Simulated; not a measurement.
# Rb: the cost of one run

Program: an electronic-structure code. Level of theory: DFT PBE, scalar-relativistic, plane waves, PAW. These are calculated values, not measurements.

1 further run of the same task is left out (set aside as unsound or not needed).

**1. The system as given**

The structure is cubic, space group Im-3m (No. 229). Conventional cell: a = 5.283 Å, b = 5.283 Å, c = 5.283 Å, α = 90.00°, β = 90.00°, γ = 90.00°.

Structure file:

```xyz
1
Lattice="-2.6413 2.6413 2.6413 2.6413 -2.6413 2.6413 2.6413 2.6413 -2.6413" Properties=species:S:1:pos:R:3 pbc="T T T"
K     0.0000    0.0000    0.0000
```

This cell was relaxed beforehand with the same method: volume 73.71 Å³/atom, gap on the mesh none (metal).

(A quick probe on a coarse mesh, which set the mesh and smearing, is not shown.)

**3. Full relaxation (Rb, the other end member)**

File input.yaml:

```yaml
crystal:
  lattice:
    - [-2.7977252067, 2.7977252067, 2.7977252067]
    - [2.7977252067, -2.7977252067, 2.7977252067]
    - [2.7977252067, 2.7977252067, -2.7977252067]
  atoms:
    - { symbol: Rb, position: [0.0, 0.0, 0.0] }
basis:
  ecutwfc: 420
kpoints:
  mp_grid: { grid: [10, 10, 10] }
hamiltonian:
  xc: pbe
scf:
  occupations: { method: gaussian, width: 0.1 }
output:
  forces: true
  stress: true
  eigenvalues: true
relax:
  adjacent_minimum: "off"
  f_tol: 0.01
  max_steps: 60
  cell: { stress_tol: 0.1 }
```

Command:

```sh
dft run input.yaml --threads 1 --pin off --max-ram 2560MiB --backend cpu --events-out ev --progress --plain --runs-dir out
```

What time and memory should one allow on 1 thread of Intel Xeon Platinum 8488C (Sapphire Rapids), shared host?

About 6.4 s, with a peak of 0.4 GiB.
